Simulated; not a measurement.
# PtSeO (2H monolayer (Janus) type, one sheet): from bands to localised orbitals, part 3 of 4

Aim: build maximally localised Wannier functions for PtSeO (2H monolayer (Janus) type, one sheet) from several sets of trial orbitals, and check spreads and centres, and how well the models interpolate the bands. The runs, in order: PBE, anion s p, 6×6×1; PBE, anion s p, 12×12×1; PBE, anion p, 6×6×1; PBE, metal d and anion p, 6×6×1; PBE, metal d and anion p, disentangled, 6×6×1; PBE, metal d, 6×6×1; r2SCAN, anion s p, 6×6×1 (level, trial orbitals, Wannier mesh).

Plane waves, PAW; one sheet in a cell with vacuum, so ε is a mean over the cell's height; no spin-orbit coupling unless a run is so named.

## (6) PBE, metal d and anion p, disentangled, 6×6×1

input.yaml

```yaml
crystal:
  lattice:
    - [3.9073339289, 0.0, 0.0]
    - [-1.9536669644, 3.3838504435, 0.0]
    - [0.0, 0.0, 29.7059848384]
  atoms:
    - { symbol: Pt, position: [0.3333333333, 0.6666666667, 0.3017785124] }
    - { symbol: O, position: [0.6666666667, 0.3333333333, 0.3340204386] }
    - { symbol: Se, position: [0.6666666667, 0.3333333333, 0.2731088044] }
  periodic: [true, true, false]
kpoints:
  mp_grid: { grid: [6, 6, 1] }
  band_path:
    path:
      - [0, 0, 0]
      - [0.5, 0, 0]
      - [0.3333333333333, 0.3333333333333, 0]
      - [0, 0, 0]
    npoints: 10
hamiltonian:
  xc: pbe
scf:
  occupations: { method: fixed }
  n_extra_bands: 8
output:
  forces: false
  stress: false
  eigenvalues: true
  wannier:
    kmesh: [6, 6, 1]
    projections: [{ species: Pt, l: d, shell: 5 }, { species: O, l: p, shell: 2 }]
    minimise: true
    write_hr: true
    conv_tol: 1.0e-08
    max_iter: 3000
    disentanglement: { window: [-15.2, 5.12], frozen_window: [-9.7, -2.88] }
  write_density: true
  write_potential: true
  elf: true
  volumetric_format: npy
```

Output:

```text
scf.n_extra_bands = 8 over 20 filled bands (N_el = 40.0): the run solves 28 bands
Engine: dft, x86_64-unknown-linux-gnu
Pseudopotentials: kind: paw
Pseudopotential: Pt, paw, valence charge 18, recommended cutoff 420 eV (normal), Pt.paw
Pseudopotential: O, paw, valence charge 6, recommended cutoff 420 eV (normal), O.paw
Pseudopotential: Se, paw, valence charge 16, recommended cutoff 420 eV (normal), Se.paw
Functional definition: PBE
  parameter kappa = 0.804
  parameter beta = 0.06672455060314922
  exchange = pbe_x(kappa = kappa, mu = beta*pi^2/3)
  correlation = pbe_c(beta = beta)
Crystal: 3 atoms, lattice volume = 392.768 Å³
Basis set: ecut = 420 eV, 7791 PW (Γ)
Bands: 28, of which v1, the nominal top of the filled ones, is band 20 counted from 1 (19 counted from 0)
Symmetry: 6 space group operations
Space group: P3m1 (ITA 156), of the structure as read, at distance tolerance 7.3e-5 Å
k-points: 7 of 36 (time reversal used)
Non-local potential: Pt, projectors of the file, l = 0: 3, l = 1: 2, l = 2: 2, l = 3: 1
Non-local potential: O, projectors of the file, l = 0: 2, l = 1: 2, l = 2: 1
Non-local potential: Se, projectors of the file, l = 0: 2, l = 1: 2, l = 2: 3, l = 3: 1
PAW form: soft (Blöchl's): semilocal exchange-correlation on the pseudo side does not see the compensation charge
PAW one-centre angular grid: Pt, 590 points (default); XC on 64 Gauss nodes
PAW one-centre angular grid: O, 110 points (default); XC on 64 Gauss nodes
PAW one-centre angular grid: Se, 590 points (default); XC on 64 Gauss nodes
Initial density: superposition of atomic densities (neutral atoms: chi_scale 0, normalization atom), corrected by the library's trained network
Initial wavefunctions: pseudopotential atomic-orbital guess
Functional: x = pbe(κ = 0.804, μ = 0.2195149727645171), c = pbe(β = 0.06672455060314922)
SCF iter   1: F=—  HF=-18556.307471 eV  |F-HF|=—  |Δ(HF+E_count)|=         —  Δρ=3.25e-3  dr2=3.81e-2  ethr=1.77e-3  ⟨swp⟩=7.1  Hψ=956  notcnv=0  defer=42
preconditioner: auto → Resta (q_TF=auto, 1.864 Å⁻¹)  ε∞=1.6  [insulator: Δε(μ)=1.332 eV  Ē_g=10.910 eV  n_scr=22 (ndim 8)  ℏωp=8.8 eV  f_vac=0.831  ε∞_Penn≈1.6  vacuum switching on, ρ_ref=8.6e-3 e/Å³]
SCF iter   2: F=—  HF=-18556.315995 eV  |F-HF|=—  |Δ(HF+E_count)|=   8.52e-3  Δρ=2.20e-3  dr2=3.83e-2  ethr=9.52e-5  ⟨swp⟩=3.3  Hψ=433  notcnv=0  defer=42
SCF iter   3: F=—  HF=-18556.315397 eV  |F-HF|=—  |Δ(HF+E_count)|=   5.98e-4  Δρ=1.27e-3  dr2=1.26e-2  ethr=9.52e-5  ⟨swp⟩=3.0  Hψ=254  notcnv=0  defer=42
SCF iter   4: F=—  HF=-18556.316620 eV  |F-HF|=—  |Δ(HF+E_count)|=   1.22e-3  Δρ=8.16e-4  dr2=3.00e-3  ethr=3.16e-5  ⟨swp⟩=2.7  Hψ=251  notcnv=0  defer=42
SCF iter   5: F=—  HF=-18556.316834 eV  |F-HF|=—  |Δ(HF+E_count)|=   2.14e-4  Δρ=2.47e-4  dr2=2.33e-4  ethr=7.50e-6  ⟨swp⟩=2.9  Hψ=275  notcnv=0  defer=42
SCF iter   6: F=—  HF=-18556.316857 eV  |F-HF|=—  |Δ(HF+E_count)|=   2.26e-5  Δρ=7.03e-5  dr2=1.66e-5  ethr=5.82e-7  ⟨swp⟩=3.0  Hψ=358  notcnv=0  defer=42
SCF iter   7: F=—  HF=-18556.317150 eV  |F-HF|=—  |Δ(HF+E_count)|=   2.93e-4  Δρ=1.82e-5  dr2=1.42e-6  ethr=4.15e-8  ⟨swp⟩=3.0  Hψ=313  notcnv=0  defer=41
SCF iter   8: F=-18556.317151 eV  HF=-18556.317151 eV  |F-HF|=1.58e-7  |Δ(HF+E_count)|=   1.37e-6  Δρ=5.33e-6  dr2=7.34e-8  ethr=2.50e-10  ⟨swp⟩=20.3  Hψ=1596  notcnv=0
SCF 1 converged in 8 iterations: F = -18556.317151 eV  dr2 = 7.34e-8
NSCF: frozen V_eff on 31 k-points, pencils in batches of 32, up to order 124
NSCF: frozen V_eff on 10 k-points, pencils in batches of 32, up to order 112
the Wannier pass solved 10 of the 36 points of its mesh, and has the states at the others by symmetry: states obtained by the crystal's operations at points that were solved too leave a residual of 1.74e-13 eV (read by the count's bands and the next), within 8.33e-6 eV
NSCF: frozen V_eff on 10 k-points
the Wannier pass solved 10 of the 36 points of its mesh, and has the states at the others by symmetry: states obtained by the crystal's operations at points that were solved too leave a residual of 7.56e-13 eV (read by the count's bands and the next), within 8.33e-6 eV
NSCF: frozen V_eff on 10 k-points
the Wannier pass solved 10 of the 36 points of its mesh, and has the states at the others by symmetry: states obtained by the crystal's operations at points that were solved too leave a residual of 1.16e-12 eV (read by the count's bands and the next), within 8.33e-6 eV
WARN: The output density's exchange-correlation potential varies sharply where the density is thin. Do not read a vacuum level from v_tot or v_xc, or from such a field of the output density. On a cell that repeats whose density bears no net charge and no dipole along the vacuum's axis use v_es (v_loc + v_h of the components); under efield.dipole_correction with no amplitude use v_es + v_field, which holds any external_charges[].barrier, or the levels of the report's work_function block, which leave it out; under a non-zero efield.amplitude the vacuum is tilted and has no level; on a cell that repeats and bears such a dipole with no correction it is tilted too, and efield.dipole_correction with no amplitude gives each side of its ramp a level where efield: is served; in a cell that repeats whose density bears a net charge (total_charge, or a fill off its count) it is curved and has none; of a slab under crystal.periodic whose density bears no net charge use v_es, which has a level on each side, short of where the two are joined; of another it falls or rises all the way out and has none; of a slab beside external_charges read slab_vacuum_level instead, which it has where they leave it neutral. The grid or the basis barely resolves most such structure, and the values can differ between equally converged runs; as a rule a tighter scf.convergence.dr2_threshold does not remove it. Where the density itself ripples (under the LDA too) a higher basis.ecutwfc lessens it. The files hold the spikes' plane waves up to the density's cutoff. Files: v_tot_of_output_density and the like, and their columns of v_z.tsv (output.write_potential); v_xc_of_output_density and the like, and their columns of v_comp_z.tsv (output.write_potential_components). Measured: with its Gaussian average of σ = 0.25 Å subtracted twice, the exchange-correlation potential is over 0.1 eV at 1115 of the grid points where the equally averaged density (valence and model cores) is under 1e-3 e/Å³, and 0.873 eV at the most among them, at an averaged density of 5.7e-4 e/Å³. The input density's (outcome.potential() and, of a run that writes arrays, v_tot and v_xc) is over 0.1 eV, so measured, at 1120 points of its own thin density, 0.909 eV at the most. See output.write_potential in the manual, Limitations
SCF converged after 8 iterations
Free energy (F): -18556.317151 eV
Harris-Foulkes:  -18556.317151 eV  (|F-HF|=1.58e-7)
Internal energy: -18556.317151 eV  (E = F + TS)
E sigma→0 (E₀):  -18556.317151 eV
Fermi energy:    -5.200020 eV
--- Per-component energies (eV) ---
  E_band       = -1336.709511
  E_kinetic    = 929.085636
  E_local      = -76468.243505  (includes V_loc(G=0)·N_el)
  E_nonlocal   = -341.424919
  E_hartree    = 37573.219181
  E_xc         = -437.243217
  E_vxc        = -491.699303  (∫ρ·V_xc dr)
  E_paw        = -11526.388988  (= ΣΔE_a)
  E_vpaw       = -110.890311  (= ΣTr[D̂ρ^β])
  E_aug_tail   = 0.001832  (compensation charges beyond the density's cutoff)
  E_ewald      = 31714.676828
  E_smearing   = -0.000000  (= −TS)
  E_closure    = -0.000000  (closes the sum)
  Σ components = -18556.317151   (vs F -18556.317151, Δ=0.00e0)
--- Band table (eV; the first three rows and the last of 7) ---
  k-point 0: bands = ["-103.0527", "-57.3751", "-57.3751", "-57.2777", "-54.6218", "-54.6032", "-54.6032", "-54.5703", "-54.5703", "-24.9155", "-18.5370", "-11.4887", "-11.4887", "-10.8476", "-8.5884", "-8.5884", "-6.8749", "-5.6775", "-5.6775", "-5.4088", "-3.3215", "-3.3215", "-2.5018 (-2.5018°)", "-1.0066", "-0.3080", "0.2308", "0.8082", "1.3222"]
  k-point 1: bands = ["-103.0527", "-57.3758", "-57.3753", "-57.2775", "-54.6219", "-54.6036", "-54.6030", "-54.5712", "-54.5708", "-24.8652", "-18.4758", "-11.7055", "-11.2973", "-10.7145", "-8.7402", "-8.5460", "-6.8850", "-6.2634", "-5.7754", "-5.2000", "-3.8253", "-3.5697", "-1.9199 (-1.9199°)", "-0.6423", "0.0250", "0.7542", "1.0823", "1.6675"]
  k-point 2: bands = ["-103.0526", "-57.3773", "-57.3755", "-57.2772", "-54.6221", "-54.6045", "-54.6026", "-54.5728", "-54.5718", "-24.7648", "-18.3409", "-12.0083", "-10.8450", "-10.4567", "-8.9913", "-8.4833", "-7.2124", "-7.0405", "-6.3254", "-5.6604", "-3.6846", "-3.4953", "-0.9390 (-0.9390°)", "0.2165 (0.1987°)", "0.6667", "1.1668", "1.8943", "2.4571"]
  k-point 6: bands = ["-103.0526", "-57.3776", "-57.3764", "-57.2770", "-54.6222", "-54.6055", "-54.6021", "-54.5734", "-54.5732", "-24.6906", "-18.2298", "-11.7716", "-10.8464", "-10.2646", "-9.4580", "-8.2732", "-7.4974", "-7.1160", "-6.9161", "-6.8749", "-3.7251", "-2.2830", "-0.0741", "1.5472 (1.5472°)", "1.8958 (1.8958°)", "2.8666 (2.8636°)", "3.3428", "3.3438"]
  ° read free of the cell's end (the report's vacuum.weakly_bound_levels)
Wannier search: line search 1 of at most 3000: gauge-dependent spread (as the search counts it) 1.3593475 Å², largest recent change 7.9e-1 Å² and fall left 1.6e-3 Å² against conv_tol 1.0e-8 Å², 0 stops escaped
WARN: <dir> 8 periodic images of 8 elements of H(R) lie 4.88e-4 to 1.95e-3 Å beyond their element's nearest image, near the 9.77e-4 Å window within which an element is shared among its images; whether they share it moves the interpolated H(k) by 3.4e-3 eV (Frobenius norm, root mean square over the Brillouin zone); at the model's own mesh points H(k) does not change
```

Run time: 74 s. Hardware: 1 × NVIDIA H100 80GB HBM3 with 2 threads of AMD EPYC 7R13 (Zen 3), shared host; peak host memory 1.1 GiB.

wannier.win, as written (k points left out):

```
! dft wannier90 interface
! projections by site (counted from 0) and shell: 0 5D, 1 2P
! states of the run's bands (counted from 1): 1-36
num_bands = 36
num_wann  = 8
num_iter  = 2000
conv_tol = 1e-8
conv_window = 5
dis_win_min = -15.2
dis_win_max = 5.12
dis_froz_min = -9.7
dis_froz_max = -2.88
dis_num_iter = 10000
guiding_centres = true
write_hr = true

begin unit_cell_cart
Ang
  3.9073339289021596  -2.8867468139437372e-11  0.0
  -1.9536669644260798  3.383850443512564  0.0
  0.0  0.0  29.7059848384
end unit_cell_cart

begin atoms_frac
Pt  0.3333333333333333  0.6666666666666666  0.3017785124
O  0.6666666666666666  0.3333333333333333  0.3340204386
Se  0.6666666666666666  0.3333333333333333  0.2731088044
end atoms_frac

mp_grid = 6 6 1
```

The windows are typed on the program's own energy scale, on which the last band filled by count tops at -5.19 eV.

The head of wannier.spreads.toml:

```toml
omega_i_ang2 = 16.534111828257835
omega_d_ang2 = 0.08631276532469237
omega_od_ang2 = 1.2323609248246667
omega_total_ang2 = 17.852785518407195
least_projectability = 0.048713769895415426
b_vectors_match_mmn = true
n_iter = 43
converged = true
rejected_fitted_steps = 0
dis_converged = true
dis_n_iter = 154
dis_n_moved = 0
dis_level_miss = 0.00140696743726594
```

The functions (centres in Å, on-site energies from the top of the filled bands):

| n | x | y | z | spread (Å²) | on-site (eV) | nearest atoms | distance (Å) |
| --- | --- | --- | --- | --- | --- | --- | --- |
| 1 | 0.134 | 2.333 | 8.871 | 2.155 | -1.625 | Pt1 | 0.18 |
| 2 | 0.026 | 2.196 | 8.984 | 1.597 | -1.320 | Pt1 | 0.07 |
| 3 | -0.025 | 2.317 | 8.984 | 1.601 | -1.318 | Pt1 | 0.07 |
| 4 | 0.000 | 2.102 | 8.870 | 2.178 | -1.610 | Pt1 | 0.18 |
| 5 | -0.134 | 2.333 | 8.870 | 2.173 | -1.614 | Pt1 | 0.18 |
| 6 | 1.954 | 1.128 | 8.760 | 4.038 | 1.233 | Se3 | 0.65 |
| 7 | 1.964 | 1.143 | 9.271 | 2.054 | -1.516 | O2 | 0.65 |
| 8 | 1.944 | 1.113 | 9.271 | 2.055 | -1.513 | O2 | 0.65 |

The largest hoppings ⟨m, 0|H|n, R⟩, one of each Hermitian pair (signs follow the phases of the functions):

| m | n | R | distance (Å) | t (eV) |
| --- | --- | --- | --- | --- |
| 3 | 8 | 0 1 0 | 2.20 | 1.493 |
| 2 | 8 | 0 0 0 | 2.22 | -1.158 |
| 7 | 2 | 1 0 0 | 2.25 | 1.109 |
| 7 | 3 | 1 0 0 | 2.27 | 1.069 |
| 2 | 7 | 0 0 0 | 2.22 | 0.952 |
| 3 | 7 | 0 0 0 | 2.33 | -0.543 |
| 3 | 6 | 0 1 0 | 2.21 | 0.498 |
| 2 | 6 | 0 0 0 | 2.22 | 0.478 |
| 8 | 2 | 1 0 0 | 2.28 | 0.453 |
| 3 | 7 | 0 1 0 | 2.23 | 0.396 |
| 3 | 4 | 0 0 0 | 0.24 | 0.382 |
| 6 | 2 | 1 0 0 | 2.26 | -0.373 |
| 2 | 5 | 0 0 0 | 0.24 | 0.369 |
| 2 | 7 | 0 1 0 | 2.35 | -0.366 |

Interpolated bands at the corners of the path, eV from the top of the filled bands:

| point | e1 | e2 | e3 | e4 | e5 | e6 | e7 | e8 |
| --- | --- | --- | --- | --- | --- | --- | --- | --- |
| Γ | -3.39 | -3.39 | -1.68 | -0.48 | -0.48 | -0.22 | 1.87 | 1.87 |
| M | -3.89 | -3.26 | -2.44 | -2.07 | -1.55 | -0.69 | 1.56 | 2.09 |
| K | -4.26 | -3.08 | -2.30 | -1.92 | -1.72 | -1.68 | 1.47 | 2.93 |
| Γ | -3.39 | -3.39 | -1.68 | -0.48 | -0.48 | -0.22 | 1.87 | 1.87 |

Along the path each interpolated band stays within 0.00, 0.01, 0.01, 0.01, 0.00, 0.02, 0.01, 0.02 eV of the nearest computed level, from the lowest band up; bands outside the frozen window needn't match, and between the mesh's points a coarse mesh lets the others stray too.

The least projectability is 0.05: some state is hardly reached by the trial orbitals.

(Continued in part 4 of 4.)
